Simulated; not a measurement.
# Al2C3: what a guessed cell relaxes into, part 2 of 2

Where does this trial cell of Al2C3 go when cell and atoms are let free?

DFT PBE, scalar-relativistic, plane waves, PAW.

### Step 4. Another rough relaxation

The end of the coarse run is made exact in the group found at a tolerance of 0.06 Å and reduced to its primitive cell.

input.yaml

```yaml
crystal:
  lattice:
    - [3.740798583, 0.0, 0.0]
    - [0.0, 3.740798583, 0.0]
    - [0.0, 0.0, 3.6551057261]
  atoms:
    - { symbol: Al, position: [0.0, 0.5, 0.5] }
    - { symbol: Al, position: [0.5, 0.0, 0.5] }
    - { symbol: C, position: [0.5, 0.5, 0.1877894388] }
    - { symbol: C, position: [0.5, 0.5, 0.8122105612] }
    - { symbol: C, position: [0.0, 0.0, 0.0] }
basis:
  ecutwfc: 420
kpoints:
  mp_grid: { grid: [4, 4, 6] }
hamiltonian:
  xc: pbe
scf:
  occupations: { method: gaussian, width: 0.1 }
  lower_state_search: "off"
output:
  forces: true
  stress: true
  eigenvalues: true
relax:
  adjacent_minimum: "off"
  f_tol: 0.04
  max_steps: 70
  cell: { stress_tol: 0.4 }
```

On the command line:

```
dft run input.yaml --threads 1 --pin off --max-ram 2048MiB --backend cpu --events-out ev --progress --plain --runs-dir out
```

Standard output, cut to the lines that bear on the results:

```text
[...]
relax step   4: F+E_penalty+E_count = -1819.91228555 eV  Δ(F+E_penalty+E_count) = -4.093e-4 eV  max|allowed force component| = 6.689e-3 eV/Å  Δτ_max = 0.0000 Å  P = -0.006 GPa  Ω = 51.354 Å³  stress off target by 4.12e-2 GPa  SCF on the basis re-selected at this cell (its energy is not [...]
SCF converged after 6 iterations
Free energy (F): -1819.912286 eV
[...]
E sigma→0 (E₀):  -1819.904717 eV
Entropy (-TS):   -0.015137 eV (-3.027 meV/atom)
Fermi energy:    9.093468 eV
[...]
--- Forces (eV/Å), atoms counted from 1 ---
  atom   1  Al     0.00000000    -0.00000000     0.00000000
  atom   2  Al     0.00000000     0.00000000     0.00000000
  atom   3  C      0.00000000     0.00000000    -0.00668915
  atom   4  C      0.00000000     0.00000000     0.00668915
  atom   5  C     -0.00000000    -0.00000000     0.00000000
[...]
  P = ⅓ Tr σ = -0.0059 GPa (-0.059 kbar)
--- Band table (eV; the first three rows and the last of 24) ---
  k-point 0: bands = ["-7.0788", "-0.7378", "1.3871", "2.7578", "3.0420", "3.0420", "8.7278", "9.6593", "9.6593", "9.7618", "10.1019", "11.0644", "11.0644", "14.5396"]
[...]
--- Relaxed structure (3 steps of the walk, 3 accepted, 1 SCFs on fresh bases) ---
  F+E_penalty+E_count = -1819.91228555 eV   max|allowed force component| = 6.689e-3 eV/Å   (the final SCF, on the basis selected at the relaxed cell)
  cell:  # Å, volume = 51.3537 Å³
    - [3.7452950747113922, -1.2130404881552215e-35, 0.0]
    - [-1.2130404881552215e-35, 3.7452950747113922, 0.0]
    - [0.0, 0.0, 3.660999163136]
  atoms:
    - { symbol: Al, position: [-2.332889586775344e-36, 0.5, 0.49999999999999994] }
    - { symbol: Al, position: [0.5, -7.038890994580798e-38, 0.49999999999999994] }
    - { symbol: C, position: [0.5, 0.5, 0.1872033924376489] }
    - { symbol: C, position: [0.5, 0.5, 0.812796607562351] }
    - { symbol: C, position: [1.6893338386993872e-36, 1.3072226132792876e-37, 0.0] }
```

Run time: 4.5 s. Hardware: 1 thread of Intel Xeon Platinum 8375C at 2.90GHz (Ice Lake), shared host; peak memory 0.37 GiB.

### Step 5. Final relaxation

The end of the coarse run is made exact in the group found at a tolerance of 0.06 Å and reduced to its primitive cell.

input.yaml

```yaml
crystal:
  lattice:
    - [3.7452950747, 0.0, 0.0]
    - [0.0, 3.7452950747, 0.0]
    - [0.0, 0.0, 3.6609991631]
  atoms:
    - { symbol: Al, position: [0.0, 0.5, 0.5] }
    - { symbol: Al, position: [0.5, 0.0, 0.5] }
    - { symbol: C, position: [0.5, 0.5, 0.1872033924] }
    - { symbol: C, position: [0.5, 0.5, 0.8127966076] }
    - { symbol: C, position: [0.0, 0.0, 0.0] }
basis:
  ecutwfc: 420
kpoints:
  mp_grid: { grid: [10, 10, 10] }
hamiltonian:
  xc: pbe
scf:
  occupations: { method: gaussian, width: 0.1 }
output:
  forces: true
  stress: true
  eigenvalues: true
  write_density: true
  write_potential: true
  elf: true
  volumetric_format: npy
relax:
  adjacent_minimum: "off"
  f_tol: 0.01
  max_steps: 80
  cell: { stress_tol: 0.05 }
```

On the command line:

```
dft run input.yaml --threads 1 --pin off --max-ram 2048MiB --backend cpu --events-out ev --progress --plain --runs-dir out
```

Standard output:

```text
Warning: RAYON_NUM_THREADS=1 ignored (pool sized by the plan → 1); use --threads N
[... 9 set-up lines as earlier in the session ...]
Crystal: 5 atoms, lattice volume = 51.354 Å³
Basis set: ecut = 420 eV, 1013 PW (Γ), exchange–correlation on 54×54×50 points (8 copies of the dense FFT grid, shifted against one another)
Bands: 14, of which v1, the nominal top of the filled ones, is band 9 counted from 1 (8 counted from 0)
[... 1 set-up line as earlier in the session ...]
Space group: P4/mmm (ITA 123), of the structure as read, at distance tolerance 3.7e-5 Å
k-points: 126 of 1000
[... 8 set-up lines as earlier in the session ...]
SCF iter   1: F=—  HF=-1819.929047 eV  |F-HF|=—  |Δ(HF+E_count)|=         —  Δρ=6.02e-3  dr2=1.91e-2  ethr=1.77e-3  ⟨swp⟩=5.8  Hψ=10792  notcnv=0
preconditioner: auto → none  [metal: Δε(μ)=0.028 eV  Ē_g=9.236 eV  σ=0.100 eV  W_gap=0.16  n_scr=6 (ndim 8)  ℏωp=22.0 eV  f_vac=0.000  D(μ)=1.67/eV (n_scr^D=18)  sad-step TF]
SCF iter   2: F=—  HF=-1819.927152 eV  |F-HF|=—  |Δ(HF+E_count)|=   1.89e-3  Δρ=3.55e-3  dr2=7.75e-3  ethr=1.06e-4  ⟨swp⟩=1.0  Hψ=2775  notcnv=0
SCF iter   3: F=—  HF=-1819.925674 eV  |F-HF|=—  |Δ(HF+E_count)|=   1.48e-3  Δρ=3.80e-4  dr2=5.67e-5  ethr=4.31e-5  ⟨swp⟩=2.0  Hψ=2580  notcnv=0
SCF iter   4: F=—  HF=-1819.925670 eV  |F-HF|=—  |Δ(HF+E_count)|=   4.37e-6  Δρ=7.75e-5  dr2=3.76e-6  ethr=3.15e-7  ⟨swp⟩=2.2  Hψ=2653  notcnv=0
SCF iter   5: F=—  HF=-1819.925670 eV  |F-HF|=—  |Δ(HF+E_count)|=   1.13e-7  Δρ=1.48e-5  dr2=1.92e-7  ethr=2.09e-8  ⟨swp⟩=2.3  Hψ=2545  notcnv=0
SCF iter   6: F=-1819.925670 eV  HF=-1819.925670 eV  |F-HF|=1.53e-9  |Δ(HF+E_count)|=   9.59e-9  Δρ=3.53e-6  dr2=3.11e-9  ethr=5.56e-10  ⟨swp⟩=10.3  Hψ=11892  notcnv=0
SCF 1 converged in 6 iterations: F = -1819.925670 eV  dr2 = 3.11e-9
relax step   1: F+E_penalty+E_count = -1819.92566971 eV  Δ(F+E_penalty+E_count) = +0.000e0 eV  max|allowed force component| = 3.286e-2 eV/Å  Δτ_max = 0.0000 Å  P = -0.047 GPa  Ω = 51.354 Å³  (6 SCF iters, dr2 threshold 1.00e-7 eV, accepted)
Crystal: 5 atoms, lattice volume = 51.318 Å³
[... 2 set-up lines as earlier in the session ...]
iter 1 solved again at ethr=7.94e-6 eV; its pass at ethr=3.10e-3 eV (dr2=1.43e-3 eV) is discarded
SCF iter   1: F=—  HF=-1819.926936 eV  |F-HF|=—  |Δ(HF+E_count)|=         —  Δρ=1.16e-3  dr2=1.37e-3  ethr=7.94e-6  ⟨swp⟩=1.8  Hψ=10301  notcnv=0
preconditioner: auto → none  [metal: Δε(μ)=0.012 eV  Ē_g=9.246 eV  σ=0.100 eV  W_gap=0.07  n_scr=6 (ndim 8)  ℏωp=22.0 eV  f_vac=0.000  D(μ)=1.64/eV (n_scr^D=18)]
SCF iter   2: F=—  HF=-1819.926707 eV  |F-HF|=—  |Δ(HF+E_count)|=   2.29e-4  Δρ=3.39e-4  dr2=1.01e-4  ethr=7.59e-6  ⟨swp⟩=1.6  Hψ=2155  notcnv=0
SCF iter   3: F=—  HF=-1819.926688 eV  |F-HF|=—  |Δ(HF+E_count)|=   1.94e-5  Δρ=9.80e-5  dr2=6.00e-6  ethr=5.59e-7  ⟨swp⟩=1.3  Hψ=1870  notcnv=0
iter 4 did not close the SCF: its close was put off for the readings that it lacked (scf_convergence_deferred on its scf_iter line)
SCF iter   4: F=-1819.926687 eV  HF=-1819.926687 eV  |F-HF|=7.56e-8  |Δ(HF+E_count)|=   4.33e-7  Δρ=1.90e-5  dr2=6.07e-8  ethr=3.33e-8  ⟨swp⟩=2.1  Hψ=2237  notcnv=0
iter 5 did not close the SCF: its close was put off for the readings that it lacked (scf_convergence_deferred on its scf_iter line)
SCF iter   5: F=-1819.926687 eV  HF=-1819.926687 eV  |F-HF|=1.35e-9  |Δ(HF+E_count)|=   8.74e-8  Δρ=2.23e-6  dr2=2.57e-9  ethr=3.37e-10  ⟨swp⟩=2.0  Hψ=2876  notcnv=0
SCF iter   6: F=-1819.926687 eV  HF=-1819.926687 eV  |F-HF|=1.48e-11  |Δ(HF+E_count)|=  4.40e-10  Δρ=2.84e-7  dr2=2.02e-11  ethr=1.43e-11  ⟨swp⟩=5.0  Hψ=8938  notcnv=0
SCF 2 converged in 6 iterations: F = -1819.926687 eV  dr2 = 2.02e-11
relax step   2: F+E_penalty+E_count = -1819.92668738 eV  Δ(F+E_penalty+E_count) = -1.018e-3 eV  max|allowed force component| = 5.099e-2 eV/Å  Δτ_max = 0.0016 Å  P = +0.062 GPa  Ω = 51.318 Å³  energy of the carried Pulay correction = +6.592e-5 eV  (6 SCF iters, dr2 threshold 5.00e-7 eV, accepted)
Crystal: 5 atoms, lattice volume = 51.332 Å³
iter 1 solved again at ethr=1.83e-6 eV; its pass at ethr=3.10e-3 eV (dr2=3.29e-4 eV) is discarded
SCF iter   1: F=—  HF=-1819.926891 eV  |F-HF|=—  |Δ(HF+E_count)|=         —  Δρ=6.41e-4  dr2=3.32e-4  ethr=1.83e-6  ⟨swp⟩=2.1  Hψ=10856  notcnv=0
preconditioner: auto → none  [metal: Δε(μ)=0.008 eV  Ē_g=9.234 eV  σ=0.100 eV  W_gap=0.04  n_scr=6 (ndim 8)  ℏωp=22.0 eV  f_vac=0.000  D(μ)=1.57/eV (n_scr^D=6)]
SCF iter   2: F=—  HF=-1819.926805 eV  |F-HF|=—  |Δ(HF+E_count)|=   8.66e-5  Δρ=1.63e-4  dr2=1.35e-5  ethr=1.83e-6  ⟨swp⟩=2.5  Hψ=2674  notcnv=0
SCF iter   3: F=—  HF=-1819.926802 eV  |F-HF|=—  |Δ(HF+E_count)|=   2.80e-6  Δρ=4.45e-5  dr2=7.72e-7  ethr=7.49e-8  ⟨swp⟩=2.2  Hψ=2879  notcnv=0
iter 4 did not close the SCF: its close was put off for the readings that it lacked (scf_convergence_deferred on its scf_iter line)
SCF iter   4: F=-1819.926802 eV  HF=-1819.926802 eV  |F-HF|=1.43e-8  |Δ(HF+E_count)|=   3.89e-8  Δρ=7.92e-6  dr2=9.35e-9  ethr=4.29e-9  ⟨swp⟩=2.1  Hψ=2883  notcnv=0
iter 5 did not close the SCF: its close was put off for the readings that it lacked (scf_convergence_deferred on its scf_iter line)
SCF iter   5: F=-1819.926802 eV  HF=-1819.926802 eV  |F-HF|=6.87e-11  |Δ(HF+E_count)|=   1.51e-8  Δρ=9.07e-7  dr2=2.88e-10  ethr=5.20e-11  ⟨swp⟩=2.8  Hψ=2958  notcnv=0
SCF iter   6: F=-1819.926802 eV  HF=-1819.926802 eV  |F-HF|=4.55e-13  |Δ(HF+E_count)|=  3.23e-11  Δρ=1.26e-7  dr2=5.67e-12  ethr=1.60e-12  ⟨swp⟩=4.5  Hψ=8371  notcnv=0
SCF 3 converged in 6 iterations: F = -1819.926802 eV  dr2 = 5.67e-12
relax step   3: F+E_penalty+E_count = -1819.92680193 eV  Δ(F+E_penalty+E_count) = -1.145e-4 eV  max|allowed force component| = 2.660e-2 eV/Å  Δτ_max = 0.0000 Å  P = -0.066 GPa  Ω = 51.332 Å³  energy of the carried Pulay correction = +3.956e-5 eV  (6 SCF iters, dr2 threshold 5.00e-7 eV, accepted)
iter 1 solved again at ethr=5.82e-8 eV; its pass at ethr=3.10e-3 eV (dr2=1.05e-5 eV) is discarded
SCF iter   1: F=—  HF=-1819.926847 eV  |F-HF|=—  |Δ(HF+E_count)|=         —  Δρ=1.41e-4  dr2=1.16e-5  ethr=5.82e-8  ⟨swp⟩=1.8  Hψ=10127  notcnv=0
preconditioner: auto → none  [metal: Δε(μ)=0.008 eV  Ē_g=9.238 eV  σ=0.100 eV  W_gap=0.04  n_scr=6 (ndim 8)  ℏωp=22.0 eV  f_vac=0.000  D(μ)=1.61/eV (n_scr^D=10)]
SCF iter   2: F=—  HF=-1819.926840 eV  |F-HF|=—  |Δ(HF+E_count)|=   6.56e-6  Δρ=4.78e-5  dr2=1.01e-6  ethr=5.82e-8  ⟨swp⟩=2.3  Hψ=2726  notcnv=0
iter 3 did not close the SCF: its close was put off for the readings that it lacked (scf_convergence_deferred on its scf_iter line)
SCF iter   3: F=-1819.926840 eV  HF=-1819.926840 eV  |F-HF|=8.58e-9  |Δ(HF+E_count)|=   2.69e-7  Δρ=9.44e-6  dr2=2.69e-8  ethr=5.62e-9  ⟨swp⟩=2.4  Hψ=2803  notcnv=0
iter 4 did not close the SCF: its close was put off for the readings that it lacked (scf_convergence_deferred on its scf_iter line)
SCF iter   4: F=-1819.926840 eV  HF=-1819.926840 eV  |F-HF|=5.82e-11  |Δ(HF+E_count)|=  7.52e-10  Δρ=1.85e-6  dr2=1.15e-9  ethr=1.49e-10  ⟨swp⟩=2.3  Hψ=2844  notcnv=0
iter 5 did not close the SCF: its close was put off for the readings that it lacked (scf_convergence_deferred on its scf_iter line)
SCF iter   5: F=-1819.926840 eV  HF=-1819.926840 eV  |F-HF|=1.43e-11  |Δ(HF+E_count)|=  4.06e-10  Δρ=2.92e-7  dr2=2.11e-11  ethr=6.39e-12  ⟨swp⟩=2.5  Hψ=2826  notcnv=0
SCF iter   6: F=-1819.926840 eV  HF=-1819.926840 eV  |F-HF|=6.82e-13  |Δ(HF+E_count)|=  1.91e-11  Δρ=6.64e-8  dr2=8.28e-13  ethr=1.00e-12  ⟨swp⟩=4.3  Hψ=7312  notcnv=0
SCF 4 converged in 6 iterations: F = -1819.926840 eV  dr2 = 8.28e-13
relax step   4: F+E_penalty+E_count = -1819.92683985 eV  Δ(F+E_penalty+E_count) = -3.792e-5 eV  max|allowed force component| = 2.374e-3 eV/Å  Δτ_max = 0.0002 Å  P = +0.004 GPa  Ω = 51.318 Å³  energy of the carried Pulay correction = +6.470e-5 eV  (6 SCF iters, accepted)
Basis set: ecut = 420 eV, 1013 PW (Γ), exchange–correlation on 50×50×50 points (8 copies of the dense FFT grid, shifted against one another)
Initial wavefunctions: pseudopotential atomic-orbital guess (no wavefunctions were taken with the density)
iter 1 solved again at ethr=2.81e-8 eV; its pass at ethr=3.10e-3 eV (dr2=5.05e-6 eV) is discarded
SCF iter   1: F=—  HF=-1819.926947 eV  |F-HF|=—  |Δ(HF+E_count)|=         —  Δρ=2.00e-5  dr2=2.58e-8  ethr=2.81e-8  ⟨swp⟩=3.7  Hψ=16033  notcnv=0
preconditioner: auto → none  [metal: Δε(μ)=0.008 eV  Ē_g=9.238 eV  σ=0.100 eV  W_gap=0.04  n_scr=6 (ndim 8)  ℏωp=22.0 eV  f_vac=0.000  D(μ)=1.60/eV (n_scr^D=6)]
SCF iter   2: F=—  HF=-1819.926762 eV  |F-HF|=—  |Δ(HF+E_count)|=   1.85e-4  Δρ=1.04e-5  dr2=9.18e-9  ethr=1.43e-10  ⟨swp⟩=2.4  Hψ=2995  notcnv=0
SCF iter   3: F=—  HF=-1819.926762 eV  |F-HF|=—  |Δ(HF+E_count)|=   3.31e-8  Δρ=4.54e-6  dr2=1.16e-9  ethr=5.10e-11  ⟨swp⟩=2.8  Hψ=2981  notcnv=0
SCF iter   4: F=—  HF=-1819.926762 eV  |F-HF|=—  |Δ(HF+E_count)|=   8.03e-9  Δρ=1.03e-6  dr2=6.81e-11  ethr=6.43e-12  ⟨swp⟩=2.0  Hψ=2883  notcnv=0
iter 5 did not close the SCF: its close was put off for the readings that it lacked (scf_convergence_deferred on its scf_iter line)
SCF iter   5: F=-1819.926762 eV  HF=-1819.926762 eV  |F-HF|=2.27e-13  |Δ(HF+E_count)|=  4.15e-10  Δρ=1.96e-7  dr2=1.45e-11  ethr=1.00e-12  ⟨swp⟩=2.2  Hψ=2910  notcnv=0
SCF iter   6: F=-1819.926762 eV  HF=-1819.926762 eV  |F-HF|=1.14e-12  |Δ(HF+E_count)|=  4.55e-12  Δρ=8.48e-8  dr2=3.63e-12  ethr=1.00e-12  ⟨swp⟩=4.1  Hψ=7016  notcnv=0
SCF 5 converged in 6 iterations: F = -1819.926762 eV  dr2 = 3.63e-12
relax step   5: F+E_penalty+E_count = -1819.92676219 eV  Δ(F+E_penalty+E_count) = +7.767e-5 eV  max|allowed force component| = 2.407e-3 eV/Å  Δτ_max = 0.0000 Å  P = +0.002 GPa  Ω = 51.318 Å³  stress off target by 3.53e-3 GPa  SCF on the basis re-selected at this cell (its energy is not comparable with the rows above)  (6 SCF iters)
basis re-selected at this cell: Δ(F+E_penalty+E_count) = +7.767e-5 eV, ΔP = -0.002 GPa vs the last step (what re-selecting the basis moved, of the pressure what is left beyond the Pulay correction that the steps carried, after the strain that the cell walked since its last selection, with what the two solves' SCF thresholds leave and, on support functions, any second-order correction that the steps lacked; it is no measure of the basis error at this ecutwfc). The dense FFT grid was sized anew with the basis: this SCF ran on 25×25×25 points, the steps before it on 27×27×25, so part of this shift can come from that change (see relax.cell in the input reference). This SCF's stress stands 3.53e-3 GPa from its target on what of the cell is left free (relax.cell.stress_tol is 5.00e-2 GPa) and its largest allowed force component is 2.41e-3 eV/Å (relax.f_tol is 1.00e-2 eV/Å): within both
SCF converged after 6 iterations
Free energy (F): -1819.926762 eV
Harris-Foulkes:  -1819.926762 eV  (|F-HF|=1.14e-12)
Internal energy: -1819.918748 eV  (E = F + TS)
E sigma→0 (E₀):  -1819.922755 eV
Entropy (-TS):   -0.008014 eV (-1.603 meV/atom)
Fermi energy:    9.070353 eV
--- Per-component energies (eV) ---
  E_band       = 50.183422
  E_kinetic    = 303.369983
  E_local      = -276.341128  (includes V_loc(G=0)·N_el)
  E_nonlocal   = 102.671354
  E_hartree    = 89.199538
  E_xc         = -221.948938
  E_vxc        = -234.391959  (∫ρ·V_xc dr)
  E_paw        = -1229.376407  (= ΣΔE_a)
  E_vpaw       = -23.523899  (= ΣTr[D̂ρ^β])
  E_aug_tail   = 0.000009  (compensation charges beyond the density's cutoff)
  E_ewald      = -587.493159
  E_smearing   = -0.008014  (= −TS)
  E_closure    = 0.000000  (closes the sum)
  Σ components = -1819.926762   (vs F -1819.926762, Δ=0.00e0)
--- Forces (eV/Å), atoms counted from 1 ---
  atom   1  Al     0.00000000    -0.00000000     0.00000000
  atom   2  Al    -0.00000000     0.00000000     0.00000000
  atom   3  C      0.00000000     0.00000000     0.00240710
  atom   4  C      0.00000000     0.00000000    -0.00240710
  atom   5  C     -0.00000000    -0.00000000     0.00000000
  max |Σ_I F_I| component: 4.34e-19 eV/Å
--- Stress (GPa, compression-positive) ---
        0.003533       0.000000       0.000000
        0.000000       0.003533       0.000000
        0.000000       0.000000      -0.001814
  P = ⅓ Tr σ = 0.0018 GPa (0.018 kbar)
--- Band table (eV; the first three rows and the last of 126) ---
  k-point 0: bands = ["-7.0640", "-0.7045", "1.3860", "2.6729", "3.0802", "3.0802", "8.7181", "9.7126", "9.7126", "9.8389", "10.0617", "11.0245", "11.0245", "14.4881"]
  k-point 1: bands = ["-6.9857", "-0.7569", "0.5853", "3.1698", "3.1698", "3.6301", "7.9433", "9.7346", "9.7346", "9.9447", "10.4348", "10.4348", "10.9302", "15.0220"]
  k-point 2: bands = ["-6.7574", "-1.2628", "-0.0185", "3.4343", "3.4343", "4.9629", "6.9655", "9.1903", "9.1903", "9.9096", "9.9096", "10.2606", "12.2165", "15.8226"]
  k-point 125: bands = ["-4.9154", "-1.7130", "-0.2290", "2.6146", "2.6146", "3.6234", "3.9086", "3.9086", "8.2459", "10.9570", "10.9570", "15.0548", "16.5581", "16.5581"]
--- Relaxed structure (4 steps of the walk, 4 accepted, 1 SCFs on fresh bases) ---
  F+E_penalty+E_count = -1819.92676219 eV   max|allowed force component| = 2.407e-3 eV/Å   (the final SCF, on the basis selected at the relaxed cell)
  cell:  # Å, volume = 51.3183 Å³
    - [3.7349135004016443, 9.702998403507304e-35, 0.0]
    - [9.702998403507304e-35, 3.7349135004016443, 0.0]
    - [0.0, 0.0, 3.678843363664207]
  atoms:
    - { symbol: Al, position: [-9.770303330849992e-35, 0.5, 0.5] }
    - { symbol: Al, position: [0.5, 8.03478892339634e-38, 0.5] }
    - { symbol: C, position: [0.5, 0.5, 0.18672175313255424] }
    - { symbol: C, position: [0.5, 0.5, 0.8132782468674459] }
    - { symbol: C, position: [-7.462310212604383e-36, -3.89185088477012e-38, -1.1845970175720464e-20] }
```

It took 22 s on 1 thread of Intel Xeon Platinum 8375C at 2.90GHz (Ice Lake), shared host; peak memory 0.45 GiB.

Step by step:

| step | energy from step 1 (eV/cell) | largest force component (eV/Å) | pressure (GPa) | volume (Å³) |
| --- | --- | --- | --- | --- |
| 1 | 0.0000 | 0.0329 | -0.05 | 51.35 |
| 2 | -0.0010 | 0.0510 | 0.06 | 51.32 |
| 3 | -0.0011 | 0.0266 | -0.07 | 51.33 |
| 4 | -0.0012 | 0.0024 | 0.00 | 51.32 |
| 5 | -0.0011 | 0.0024 | 0.00 | 51.32 |

Step 1 is the start. Step 5 repeats the geometry before it on a plane-wave basis chosen anew for that cell, so its energy need not be comparable with the rows above.

|  | before | after | change |
| --- | --- | --- | --- |
| a (Å) | 3.745 | 3.735 | -0.3 % |
| b (Å) | 3.745 | 3.735 | -0.3 % |
| c (Å) | 3.661 | 3.679 | +0.5 % |
| volume (Å³/atom) | 10.27 | 10.26 | -0.1 % |
| shortest distance (Å) | 1.371 | 1.374 | +0.2 % |
| space group (0.01 Å) | P4/mmm | P4/mmm | same |

The run keeps the 16 symmetry operations of the start, so it could not have lowered the symmetry.

Density in a lattice plane of the grid's cell (edges 3.73 and 3.68 Å, at 0.500 of the third edge), which holds Al and C.

Ten even steps from ' ' (0.06 e/Å³) to '@' (2.15 e/Å³):
```
            ....--++##@@@@@@##++--....          
            ..::--++##@@@@@@##++--::..          
            ..::==++##%%%%%%##++==::..          
          ....::==++##########++==::....        
          ....::==++##%%%%%%##++==::....        
        ......::--==**######**==--::......      
          ....::::--====++====--::::....        
          ........::::::--::::::........        
            ..........................          
            ..........................          
            ..........................          
          ........::::::--::::::........        
          ....::::--====++====--::::....        
        ......::--==**######**==--::......      
          ....::==++##%%%%%%##++==::....        
          ....::==++##########++==::....        
            ..::==++##%%%%%%##++==::..          
            ..::--++##@@@@@@##++--::..          
            ....--++##@@@@@@##++--....          
            ....--==##@@@@@@##==--....          
```
Columns run along the first of these edges and rows up along the second, over one cell in 24 and 20 even steps from the bottom left corner. Atoms in the plane (fractional): Al at (1.00, 0.50), C at (0.50, 0.19), C at (0.50, 0.81).

ELF in the same plane.

Values, 12 rows by 12 columns:
```
0.08 0.09 0.18 0.41 0.64 0.69 0.66 0.69 0.64 0.41 0.18 0.09
0.15 0.21 0.38 0.62 0.66 0.32 0.09 0.32 0.66 0.62 0.38 0.21
0.18 0.32 0.59 0.78 0.81 0.60 0.37 0.60 0.81 0.78 0.59 0.32
0.06 0.20 0.59 0.77 0.81 0.79 0.76 0.79 0.81 0.77 0.59 0.20
0.03 0.03 0.27 0.53 0.52 0.50 0.49 0.50 0.52 0.53 0.27 0.03
0.10 0.03 0.12 0.33 0.27 0.19 0.17 0.19 0.27 0.33 0.12 0.03
0.03 0.03 0.27 0.53 0.52 0.50 0.49 0.50 0.52 0.53 0.27 0.03
0.06 0.20 0.59 0.77 0.81 0.79 0.76 0.79 0.81 0.77 0.59 0.20
0.18 0.32 0.59 0.78 0.81 0.60 0.37 0.60 0.81 0.78 0.59 0.32
0.15 0.21 0.38 0.62 0.66 0.32 0.09 0.32 0.66 0.62 0.38 0.21
0.08 0.09 0.18 0.41 0.64 0.69 0.66 0.69 0.64 0.41 0.18 0.09
0.05 0.06 0.11 0.32 0.67 0.88 0.91 0.88 0.67 0.32 0.11 0.06
```
Columns run along the first of these edges and rows up along the second, over one cell in 12 and 12 even steps from the bottom left corner. Atoms in the plane (fractional): Al at (1.00, 0.50), C at (0.50, 0.19), C at (0.50, 0.81).

Both are smooth fields of the valence electrons: close to the nuclei they are not physical.

Maxima of ELF outside the ion cores: 0.91 on the C–C line, 0.7 Å from C; 0.85 on the C–Al line, 0.7 Å from C; 0.83 in the shell around C, 0.7 Å from C.

### Step 6. Results

What follows sums up all 2 parts. Changes of volume or cell count from the first structure of part 1.

| quantity | value |
| --- | --- |
| symmetry at the end (tolerance 0.05 Å) | space group P4/mmm (No. 123) |
| conventional cell | a = 3.735 Å, b = 3.735 Å, c = 3.679 Å, α = 90.00°, β = 90.00°, γ = 90.00° |
| volume | 10.26 Å³/atom |
| energy over the elements | +1.58 eV/atom |
| gap on the mesh | none (metal) |

What this shows: The space group P4/mmm (No. 123) is kept, and the volume per atom shrinks by 20.3 % from the first guess. The formation energy is positive, so the separate elements lie lower. No finished test with a distortion of lower symmetry is shown, so the end may be a saddle point.
